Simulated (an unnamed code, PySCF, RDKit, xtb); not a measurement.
**Solving CH4AlClGa+, step by step**

Only the formula CH4AlClGa+ is given (charge +1). Aim: find the structure of lowest free energy at 298.15 K, then its properties.

Plan: many cheap relaxations first (GFN2-xTB), then density-functional screening, relaxation at B3LYP-D3(BJ)/def2-SVP, vibrations and a final energy. The numbers are computed, not measured.

7 further runs of the same task are left out: 7 set aside as unsound or not needed.

### Step 1. Candidates

All bonding patterns within simple valence rules are listed by program: one Lewis structure each, at most two rings and one unusual centre or charged pair. O–O, O–halogen and N–halogen bonds and N–N–N chains are not drawn. That gives 25 candidates.

c041 [AlH+][CH2][GaH][Cl]; c081 [CH3][Al+][GaH][Cl]; c101 [Cl][AlH][CH+][GaH2]; c170 [AlH2][CH+][GaH][Cl]; c264 [CH3][Ga+][AlH][Cl]; c265 [AlH+][GaH][CH2]Cl; c316 [AlH+][C@H](Cl)[GaH2]; c395 [CH3][Al]([Cl])[GaH+]; c397 [CH3][Ga]([AlH+])[Cl]; c423 [AlH2][GaH][CH+]Cl; c447 Cl[CH2][AlH][GaH+]; c472 [CH2+][Al]([Cl])[GaH2]; c495 [CH2+][AlH][GaH][Cl]; c549 [AlH2][C+](Cl)[GaH2]; c647 Cl[CH2][Al+][GaH2]; c681 [CH2+][Ga]([AlH2])[Cl]; c712 [Cl][Al+][CH2][GaH2]; c718 [AlH2][Ga+][CH2]Cl; c790 [Cl][AlH][CH2][GaH+]; c815 [CH2+][GaH][AlH][Cl]; c826 Cl[CH+][AlH][GaH2]; c911 [CH3][GaH][Al+][Cl]; c951 [AlH2][CH2][Ga+][Cl]; c974 [CH3][AlH][Ga+][Cl]; c979 [AlH2][C@H](Cl)[GaH+].

Candidates are built by distance geometry, with a force field where one applies, in up to four conformers (letters a to d). 16 starts with atoms placed at random are added, to find patterns that the rules miss.

### Step 2. Search with GFN2-xTB

All 76 starts are relaxed the same way. One of them, c472a (enumerated, embedded by distance geometry), in full:

Input file start.xyz:

```xyz
8
c472a
C      0.075311     0.778981     1.573363
Al     0.508659     0.487436    -0.301013
Cl     2.222836    -0.828142    -0.840269
Ga    -0.573115     2.049004    -1.677612
H     -0.316600    -0.153698     2.132507
H      0.116522     1.721116     2.002044
H      0.000740     2.361986    -3.198449
H     -1.065407     3.509392    -1.222774
```

Launch:

```console
xtb start.xyz --gfn 2 --opt --chrg 1
```

The program printed, cut to the lines that bear on the results:

```text
* xtb version 6.7.1
[...]
          :  # basis functions                  38          :
[...]
          :  # electrons                        20          :
[...]
          :  Hamiltonian                  GFN2-xTB          :
[...]
          :  net charge                          1          :
          :  unpaired electrons                  0          :
[...]
   *** convergence criteria satisfied after 22 iterations ***
[...]
   *** GEOMETRY OPTIMIZATION CONVERGED AFTER 34 ITERATIONS ***
[...]
   *** convergence criteria satisfied after 3 iterations ***
[...]
         ::                     SUMMARY                     ::
         :::::::::::::::::::::::::::::::::::::::::::::::::::::
         :: total energy             -10.589241768668 Eh    ::
         :: gradient norm              0.000358989725 Eh/a0 ::
         :: HOMO-LUMO gap              2.700923500728 eV    ::
         ::.................................................::
         :: SCC energy               -10.654245752719 Eh    ::
         :: -> isotropic ES            0.128556819534 Eh    ::
         :: -> anisotropic ES         -0.013553172898 Eh    ::
         :: -> anisotropic XC         -0.010025953183 Eh    ::
         :: -> dispersion             -0.004049783581 Eh    ::
         :: repulsion energy           0.065003984051 Eh    ::
         :: add. restraining           0.000000000000 Eh    ::
         :: total charge               1.000000000000 e     ::
         :::::::::::::::::::::::::::::::::::::::::::::::::::::
[...]
        10        2.0000           -0.5778863             -15.7251 (HOMO)
        11                         -0.4786292             -13.0242 (LUMO)
[...]
          | TOTAL ENERGY              -10.589241768668 Eh   |
          | GRADIENT NORM               0.000358989725 Eh/α |
          | HOMO-LUMO GAP               2.700923500728 eV   |
           -------------------------------------------------
[...]
```

### Step 3. Distinct minima at GFN2-xTB

75 of the 76 relaxations converged; 32 ended on a minimum already found. 43 distinct structures remain, the lowest 22 here:

| label | start | SMILES after | spin | energy (kcal/mol) | note |
| --- | --- | --- | --- | --- | --- |
| c869 | random | [Al][Cl][Ga].[CH4] ‡ | singlet | -23.3 | fell apart |
| c974b | drawn | [CH3][AlH][Ga+][Cl] | singlet | 0.0 |  |
| c495a | drawn | [CH3][AlH][Ga+][Cl] | singlet | 0.3 | bonds changed |
| c264a | drawn | [CH3][Ga+][AlH][Cl] | singlet | 2.0 |  |
| c461 | random | [Ga][Cl]1[CH2][AlH2]1 ‡ | singlet | 6.4 |  |
| c554 | random | [AlH2][CH2][Cl][Ga] ‡ | singlet | 7.0 |  |
| c395a | drawn | [CH3][Al]([Cl])[GaH+] | singlet | 8.1 |  |
| c134 | random | [Cl][Al][CH2][Ga].[H][H] ‡ | singlet | 16.0 | fell apart |
| c305 | random | [CH2][Al][Cl].[Ga].[H][H] ‡ | singlet | 16.1 | fell apart |
| c721 | random | [CH2]1[AlH2][Cl]1.[Ga] ‡ | singlet | 18.6 | loosely bound |
| c815a | drawn | [CH2]1[AlH][Cl][GaH]1 ‡ | singlet | 22.6 | bonds changed |
| c718a | drawn | [AlH2][Cl][CH2][Ga] ‡ | singlet | 24.3 | bonds changed |
| c423b | drawn | [AlH2][Cl][CH2][Ga] ‡ | singlet | 24.3 | bonds changed |
| c951c | drawn | [AlH2][CH2][Ga+][Cl] | singlet | 25.7 |  |
| c815c | drawn | [Cl][AlH][CH2][GaH+] | singlet | 26.4 | bonds changed |
| c911a | drawn | [CH3][GaH][Al+][Cl] | singlet | 26.5 |  |
| c855 | random | [CH2][Al][Cl][Ga].[H][H] ‡ | singlet | 27.3 | fell apart |
| c681b | drawn | [CH2][Ga][Cl][AlH2] ‡ | singlet | 28.0 | bonds changed |
| c101c | drawn | [Cl][AlH][CH2][GaH+] | singlet | 28.5 | bonds changed |
| c081c | drawn | [CH3][Al+][GaH][Cl] | singlet | 32.5 |  |
| c791 | random | [ClH][AlH][CH2][Ga] ‡ | singlet | 33.2 |  |
| c419 | random | [ClH][AlH][CH2][Ga] ‡ | singlet | 33.2 |  |

‡ marks the bonded skeleton alone, with all bonds drawn single: no Lewis structure was assigned that passes a check against the bond lengths.

### Step 4. Single points on the low minima

A choice of the minima (the low ones first, few conformers of a pattern, up to a cap) and the lowest that fell apart get a single point at r2SCAN-D4/def2-SVP on the tight-binding geometry, and one at HF/STO-3G for comparison. The lowest singlets are also tried as triplets at the same geometry (label ending in t). The first, c974b:

Input file input.yaml:

```yaml
crystal:
  periodic: [false, false, false]
  atoms:
    - {symbol: C, position_ang: [-1.055004, 1.345055, -0.009999]}
    - {symbol: Al, position_ang: [0.046021, 0.357161, 1.261519]}
    - {symbol: Cl, position_ang: [4.176001, 2.658321, 2.412934]}
    - {symbol: Ga, position_ang: [2.376091, 1.728593, 1.891913]}
    - {symbol: H, position_ang: [-2.060330, 1.568656, 0.378967]}
    - {symbol: H, position_ang: [-1.187353, 0.815741, -0.965637]}
    - {symbol: H, position_ang: [-0.560111, 2.308236, -0.227903]}
    - {symbol: H, position_ang: [0.376205, -0.845168, 2.181282]}
basis:
  gaussian:
    orbitals: def2-SVP
hamiltonian:
  xc: {name: r2SCAN}
  dispersion: d4
output:
  orbitals: {seedname: orbitals}
total_charge: 1
scf:
  lower_state_search: "off"
```

Launch:

```console
dft run input.yaml --threads 2 --pin off --max-ram 4350MiB --events-out events.jsonl --progress --plain --runs-dir runs
```

The program printed, cut to the lines that bear on the results:

```text
Warning: RAYON_NUM_THREADS=2 ignored (pool sized by the plan → 2); use --threads N
Functional definition: r2SCAN
  name "r2SCAN"
[...]
1133 factors; their error is unknown
[...]
mean field -72578.30619453 eV, -2667.2035573062 hartree, gradient 1.6e-6 eV, S^2 0.000000; 0 other end points of the search recorded, 0 dependent functions left out
reference -72578.30620677 eV, -2667.2035577559 hartree; 35, 35 occupied and 67, 67 virtual orbitals, 1133 factors
Total energy: -72578.33855786 eV, -2667.2047466365 hartree
Checks for a lower state left out: stability, starts, cluster_reference, orbital_swaps, neighbouring_geometries, increment
```

Run time: 2.1 s. Hardware: 2 threads of Arm Neoverse V2, shared host.

Relative energies in kcal/mol, each column from its lowest structure that stays in one piece:

| label | SMILES | spin | GFN2-xTB | HF/STO-3G | r2SCAN-D4/def2-SVP |
| --- | --- | --- | --- | --- | --- |
| c815a | [CH2]1[AlH][Cl][GaH]1 ‡ | singlet | 22.6 | 0.0 | 0.0 |
| c264a | [CH3][Ga+][AlH][Cl] | singlet | 2.0 | 18.0 | 0.9 |
| c495a | [CH3][AlH][Ga+][Cl] | singlet | 0.3 | 9.1 | 1.0 |
| c974b | [CH3][AlH][Ga+][Cl] | singlet | 0.0 | 10.0 | 1.7 |
| c869 | [Al][Cl][Ga].[CH4] ‡ | singlet | -23.3 | 31.6 | 2.9 |
| c395a | [CH3][Al]([Cl])[GaH+] | singlet | 8.1 | 26.7 | 3.2 |
| c554 | [AlH2][CH2][Cl][Ga] ‡ | singlet | 7.0 | 91.6 | 48.7 |
| c461 | [Ga][Cl]1[CH2][AlH2]1 ‡ | singlet | 6.4 | 95.2 | 51.6 |
| c264at | [CH3][Ga+][AlH][Cl] | triplet | – | – | 64.0 |
| c721 | [CH2]1[AlH2][Cl]1.[Ga] ‡ | singlet | 18.6 | 127.4 | 65.1 |
| c718a | [AlH2][Cl][CH2][Ga] ‡ | singlet | 24.3 | 113.4 | 77.4 |
| c423b | [AlH2][Cl][CH2][Ga] ‡ | singlet | 24.3 | 113.8 | 77.9 |
| c495at | [CH3][AlH][Ga+][Cl] | triplet | – | – | 84.6 |
| c815at | [CH2]1[AlH][Cl][GaH]1 ‡ | triplet | – | – | 102.3 |

‡ marks the bonded skeleton alone, with all bonds drawn single: no Lewis structure was assigned that passes a check against the bond lengths.

### Step 5. A second chance for lost patterns

Some ordinary bonding patterns rearranged or fell apart under GFN2-xTB. Their starts are relaxed at r2SCAN-D4/def2-SVP instead (label ending in r). The first, c265ar:

Input file input.yaml:

```yaml
crystal:
  periodic: [false, false, false]
  atoms:
    - {symbol: C, position_ang: [0.981310, 1.065363, -0.807807]}
    - {symbol: Al, position_ang: [-0.765097, 1.271463, 1.793091]}
    - {symbol: Cl, position_ang: [0.768516, 2.470035, -1.893392]}
    - {symbol: Ga, position_ang: [-0.342911, 0.297803, 0.142495]}
    - {symbol: H, position_ang: [-0.582151, 2.800262, 1.336440]}
    - {symbol: H, position_ang: [-1.811499, 0.879544, -0.409542]}
    - {symbol: H, position_ang: [0.760711, 0.133648, -1.330497]}
    - {symbol: H, position_ang: [2.061105, 1.041199, -0.447744]}
basis:
  gaussian:
    orbitals: def2-SVP
total_charge: 1
output: {orbitals: {seedname: orbitals}}
hamiltonian:
  xc: {name: r2SCAN}
  dispersion: d4
scf:
  lower_state_search: "off"
relax:
  f_tol: 0.01
```

Launch:

```console
dft run input.yaml --threads 2 --pin off --max-ram 4350MiB --events-out events.jsonl --progress --plain --runs-dir runs
```

The program printed, cut to the lines that bear on the results:

```text
Warning: RAYON_NUM_THREADS=2 ignored (pool sized by the plan → 2); use --threads N
[...]
Functional definition: r2SCAN
  name "r2SCAN"
[...]
1133 factors; their error is unknown
[...]
mean field -72571.68270599 eV, -2666.9601485919 hartree, gradient 5.2e-6 eV, S^2 0.000000; 0 other end points of the search recorded, 0 dependent functions left out
[...]
reference -72571.68271675 eV, -2666.9601489873 hartree; 35, 35 occupied and 67, 67 virtual orbitals, 1133 factors
[...]
Atom 4 at    -0.651819     3.721716     2.056065 Å, force     0.001093    -0.000379    -0.001504 eV/Å
Atom 5 at    -1.797678    -0.859491    -0.588382 Å, force    -0.001282    -0.003812    -0.001060 eV/Å
Atom 6 at     0.971511     1.037863    -2.073110 Å, force     0.000828     0.001186     0.006542 eV/Å
Atom 7 at     1.744802     0.089565    -0.759599 Å, force    -0.004493     0.008016    -0.001496 eV/Å
Dipole moment:    -0.119503     0.135332     0.169240 e Å
Checks for a lower state left out: stability, starts, cluster_reference, orbital_swaps, neighbouring_geometries, increment
```

Wall time 76 s (2 threads of Arm Neoverse V2, shared host).

Energies at r2SCAN-D4/def2-SVP after that relaxation, from the lowest structure of the screen (which was not relaxed at this level):

| label | SMILES | spin | energy (kcal/mol) |
| --- | --- | --- | --- |
| c265ar | [CH2]1[Cl][AlH][GaH]1 ‡ | singlet | 46.9 |

‡ marks the bonded skeleton alone, with all bonds drawn single: no Lewis structure was assigned that passes a check against the bond lengths.

### Step 6. Third filter: density-functional geometries

5 candidates are relaxed at B3LYP-D3(BJ)/def2-SVP (chosen among the lowest in one piece). The first, c815a:

Input file input.yaml:

```yaml
crystal:
  periodic: [false, false, false]
  atoms:
    - symbol: C
      position_ang: [-0.702299, 1.184232, 0.503064]
    - symbol: Al
      position_ang: [1.121322, 2.045901, 0.579946]
    - symbol: Cl
      position_ang: [1.849488, 1.501488, -1.338046]
    - symbol: Ga
      position_ang: [-0.351929, 0.463675, -1.428586]
    - symbol: H
      position_ang: [-1.598140, 1.824605, 0.503511]
    - symbol: H
      position_ang: [-0.930119, 0.344649, 1.178058]
    - symbol: H
      position_ang: [-0.438285, -0.218370, -2.841704]
    - symbol: H
      position_ang: [2.093286, 2.857869, 1.402102]
basis:
  gaussian: {orbitals: def2-SVP}
total_charge: 1
hamiltonian: {xc: {name: B3LYP}, dispersion: d3bj}
scf: {lower_state_search: "off"}
relax: {f_tol: 0.003}
```

Launch:

```console
dft run input.yaml --threads 2 --pin off --max-ram 4350MiB --events-out events.jsonl --progress --plain --runs-dir runs
```

The program printed, cut to the lines that bear on the results:

```text
Warning: RAYON_NUM_THREADS=2 ignored (pool sized by the plan → 2); use --threads N
[...]
Functional definition: B3LYP
  name "B3LYP"
[...]
1057 factors; integrals over basis functions are off by at most 3.4e-4 eV
[...]
mean field -72583.04495686 eV, -2667.3777036095 hartree, gradient 1.3e-6 eV, S^2 0.000000; 0 other end points of the search recorded, 0 dependent functions left out
[...]
Atom 4 at    -1.505469     1.841484     0.432569 Å, force    -0.000135     0.000331     0.000065 eV/Å
Atom 5 at    -0.831774     0.351457     1.111097 Å, force    -0.000067    -0.000191     0.000073 eV/Å
Atom 6 at    -0.590552    -0.248145    -2.755396 Å, force     0.000321     0.000522     0.000849 eV/Å
Atom 7 at     1.992182     2.891480     1.575195 Å, force     0.000639     0.000334     0.000473 eV/Å
Dipole moment:    -0.357741     0.031854     0.425865 e Å
Checks for a lower state left out: stability, starts, cluster_reference, orbital_swaps, neighbouring_geometries, increment
```

It took 21 s on 2 threads of Arm Neoverse V2, shared host.

Energy change by step (eV): 0.0000, -0.2278, -0.2836, -0.2851, -0.2924, -0.2926, -0.2926, -0.2926.

After the run. Bond lengths: C1–Al2 1.958 Å, Al2–Cl3 2.240 Å, C1–Ga4 1.950 Å, Cl3–Ga4 2.501 Å, C1–H5 1.105 Å, C1–H6 1.105 Å, Ga4–H7 1.539 Å, Al2–H8 1.555 Å. Some angles: C1–Al2–Cl3 95.6°, Al2–C1–Ga4 99.0°, Al2–Cl3–Ga4 77.4°, C1–Ga4–Cl3 87.9°, C1–Al2–H8 144.8°, Cl3–Al2–H8 119.7°, Al2–C1–H5 115.1°, Al2–C1–H6 115.2°, Ga4–C1–H5 110.5°, Ga4–C1–H6 110.5°.

### Step 7. Ranking at B3LYP-D3(BJ)/def2-SVP

| label | spin | r2SCAN-D4/def2-SVP (kcal/mol) | B3LYP-D3(BJ)/def2-SVP, relaxed (kcal/mol) | time | note |
| --- | --- | --- | --- | --- | --- |
| c264a | singlet | 0.9 | 0.0 | 22 s |  |
| c395a | singlet | 3.2 | 0.7 | 54 s |  |
| c815a | singlet | 0.0 | 2.0 | 21 s |  |
| c974b | singlet | 1.7 | 4.3 | 64 s | same minimum as c495a |
| c495a | singlet | 1.0 | 4.3 | 23 s |  |

c264a: Bond lengths: Al2–Cl3 2.077 Å, C1–Ga4 1.944 Å, Al2–Ga4 2.597 Å, C1–H5 1.103 Å, C1–H6 1.103 Å, C1–H7 1.103 Å, Al2–H8 1.559 Å. Angles: Cl3–Al2–Ga4 104.4°, C1–Ga4–Al2 175.1°, Cl3–Al2–H8 132.6°, Ga4–Al2–H8 123.0°, Ga4–C1–H5 109.7°, Ga4–C1–H6 109.7°, Ga4–C1–H7 109.6°, H5–C1–H6 109.2°, H5–C1–H7 109.3°, H6–C1–H7 109.3°.

c395a: Bond lengths: C1–Al2 1.921 Å, Al2–Cl3 2.085 Å, Al2–Ga4 2.611 Å, C1–H5 1.103 Å, C1–H6 1.102 Å, C1–H7 1.103 Å, Ga4–H8 1.574 Å. Angles: C1–Al2–Cl3 136.8°, C1–Al2–Ga4 125.2°, Cl3–Al2–Ga4 98.0°, Al2–C1–H5 110.9°, Al2–C1–H6 109.9°, Al2–C1–H7 110.8°, Al2–Ga4–H8 172.3°, H5–C1–H6 108.6°, H5–C1–H7 107.9°, H6–C1–H7 108.6°.

c815a: Bond lengths: C1–Al2 1.958 Å, Al2–Cl3 2.240 Å, C1–Ga4 1.950 Å, Cl3–Ga4 2.501 Å, C1–H5 1.105 Å, C1–H6 1.105 Å, Ga4–H7 1.539 Å, Al2–H8 1.555 Å. Some angles: C1–Al2–Cl3 95.6°, Al2–C1–Ga4 99.0°, Al2–Cl3–Ga4 77.4°, C1–Ga4–Cl3 87.9°, C1–Al2–H8 144.8°, Cl3–Al2–H8 119.7°, Al2–C1–H5 115.1°, Al2–C1–H6 115.2°, Ga4–C1–H5 110.5°, Ga4–C1–H6 110.5°.

c974b: Bond lengths: C1–Al2 1.926 Å, Al2–Ga4 2.691 Å, Cl3–Ga4 2.107 Å, C1–H5 1.103 Å, C1–H6 1.104 Å, C1–H7 1.104 Å, Al2–H8 1.565 Å. Angles: C1–Al2–Ga4 110.0°, Al2–Ga4–Cl3 179.9°, C1–Al2–H8 145.0°, Ga4–Al2–H8 105.0°, Al2–C1–H5 110.0°, Al2–C1–H6 111.3°, Al2–C1–H7 111.2°, H5–C1–H6 108.3°, H5–C1–H7 108.3°, H6–C1–H7 107.5°.

### Step 8. Harmonic analysis of the finalists

The lowest few in one piece go on as finalists. Harmonic vibrations at B3LYP-D3(BJ)/def2-SVP test each finalist and give the zero-point energy and the thermal terms. The first, c264a:

Input file input.yaml:

```yaml
crystal:
  periodic: [false, false, false]
  atoms:
    - symbol: C
      position_ang: [-1.204761, -0.090926, -0.777835]
    - symbol: Al
      position_ang: [1.948004, 2.828628, 0.677551]
    - symbol: Cl
      position_ang: [1.402295, 4.586714, -0.285393]
    - symbol: Ga
      position_ang: [0.184727, 1.089718, -0.103097]
    - symbol: H
      position_ang: [-0.744946, -0.978393, -1.244084]
    - symbol: H
      position_ang: [-1.854687, -0.412913, 0.053102]
    - symbol: H
      position_ang: [-1.810705, 0.443344, -1.528711]
    - symbol: H
      position_ang: [3.107150, 2.479474, 1.660120]
basis:
  gaussian:
    orbitals: def2-SVP
total_charge: 1
hamiltonian:
  xc: {name: B3LYP}
  dispersion: d3bj
scf:
  lower_state_search: off
phonons: {}
```

Launch:

```console
dft run input.yaml --threads 2 --pin off --max-ram 4350MiB --events-out events.jsonl --progress --plain --runs-dir runs
```

The program printed, cut to the lines that bear on the results:

```text
Warning: RAYON_NUM_THREADS=2 ignored (pool sized by the plan → 2); use --threads N
Functional definition: B3LYP
  name "B3LYP"
[...]
1059 factors; integrals over basis functions are off by at most 2.6e-4 eV
[...]
mean field -72583.47629616 eV, -2667.3935550364 hartree, gradient 1.8e-6 eV, S^2 0.000000; 0 other end points of the search recorded, 0 dependent functions left out
[...]
reference -72583.47657444 eV, -2667.3935652630 hartree; 35, 35 occupied and 67, 67 virtual orbitals, 1059 factors
[...]
WARN: phonons: modes at or below zero, which the zero-point energy, F, S and C_V leave out: 1, the lowest at -4.40 cm⁻¹. A minimum has none, and a first-order saddle one
[...]
Atom 5 at    -1.854687    -0.412913     0.053102 Å, force    -0.000073     0.000022    -0.000031 eV/Å
Atom 6 at    -1.810705     0.443344    -1.528711 Å, force     0.000040     0.000013     0.000057 eV/Å
Atom 7 at     3.107150     2.479474     1.660120 Å, force     0.000063    -0.000420    -0.000124 eV/Å
Dipole moment:    -0.115300    -0.764385     0.153266 e Å
Vibrations: -4.40 45.71 101.13 123.74 265.88 387.06 548.60 570.80 587.82 672.62 678.13 1209.05 1392.10 1392.42 2037.23 3020.34 3129.74 3130.67 cm⁻¹, zero-point energy 1.196017 eV
Checks for a lower state left out: stability, starts, cluster_reference, orbital_swaps, neighbouring_geometries, increment
```

It took 80 s on 2 threads of Arm Neoverse V2, shared host.

### Step 9. Zero-point energy and free-energy terms

At 298.15 K and 1 atm, ideal gas, rigid rotor and harmonic oscillator:

| label | SMILES | spin | point group | lowest mode (cm⁻¹) | zero-point (kcal/mol) | G − E (kcal/mol) |
| --- | --- | --- | --- | --- | --- | --- |
| c264a | [CH3][Ga+][AlH][Cl] | singlet | C1 | 4i | 27.6 | 6.9 |
| c395a | [CH3][Al]([Cl])[GaH+] | singlet | Cs | 46 | 27.5 | 5.8 |
| c815a | [CH2]1[AlH][Cl][GaH]1 ‡ | singlet | Cs | 48 | 25.7 | 5.7 |
| c495a | [CH3][AlH][Ga+][Cl] | singlet | Cs | 49 | 27.5 | 5.9 |

‡ marks the bonded skeleton alone, with all bonds drawn single: no Lewis structure was assigned that passes a check against the bond lengths.

c264a keeps an imaginary mode, a small one that points to a nearly free motion; the harmonic terms are rough for it.

### Step 10. Energies at the top level

Single points at CCSD(T)/def2-SVP + MP2/def2-TZVPP - MP2/def2-SVP on the refined geometries decide the order.

c264a, CCSD(T)/def2-SVP:

Input file input.yaml:

```yaml
crystal:
  periodic: [false, false, false]
  atoms:
    - {symbol: C, position_ang: [-1.204761, -0.090926, -0.777835]}
    - {symbol: Al, position_ang: [1.948004, 2.828628, 0.677551]}
    - {symbol: Cl, position_ang: [1.402295, 4.586714, -0.285393]}
    - {symbol: Ga, position_ang: [0.184727, 1.089718, -0.103097]}
    - {symbol: H, position_ang: [-0.744946, -0.978393, -1.244084]}
    - {symbol: H, position_ang: [-1.854687, -0.412913, 0.053102]}
    - {symbol: H, position_ang: [-1.810705, 0.443344, -1.528711]}
    - {symbol: H, position_ang: [3.107150, 2.479474, 1.660120]}
basis:
  gaussian: {orbitals: def2-SVP}
correlation: {method: ccsd_t, frozen_orbitals: {Ga: 9, C: 1, H: 0, Cl: 5, Al: 5}}
total_charge: 1
```

Launch:

```console
dft run input.yaml --threads 2 --pin off --max-ram 4350MiB --events-out events.jsonl --progress --plain --runs-dir runs
```

The program printed, cut to the lines that bear on the results:

```text
Warning: RAYON_NUM_THREADS=2 ignored (pool sized by the plan → 2); use --threads N
Functional definition: HF
  name "HF"
[...]
992 factors; integrals over basis functions are off by at most 1.1e-3 eV
[...]
mean field -72496.71064002 eV, -2664.2049759854 hartree, gradient 1.4e-6 eV, S^2 0.000000; 0 other end points of the search recorded, 0 dependent functions left out
20 core orbitals not correlated: weight in the atoms' cores, before any rotation towards them, 1.000 or more for the frozen orbitals, at most 0.000 for the correlated occupied ones
reference -72496.71064002 eV, -2664.2049759854 hartree; 15, 15 occupied and 67, 67 virtual orbitals, 992 factors
second order -14.19904803 eV of doubles, -0.00000000 eV of singles
cycle   1  -14.53782909 eV  change   -3.4e-1 eV  update   1.0e-1
[...]
cycle   9  -15.09940648 eV  change   -1.5e-5 eV  update   2.4e-5
perturbative correction -0.44572804 eV, -0.0163802034 hartree
Total energy: -72512.25577455 eV, -2664.7762491423 hartree
```

Wall time 6 s (2 threads of Arm Neoverse V2, shared host).

[end of part 1 of 2]
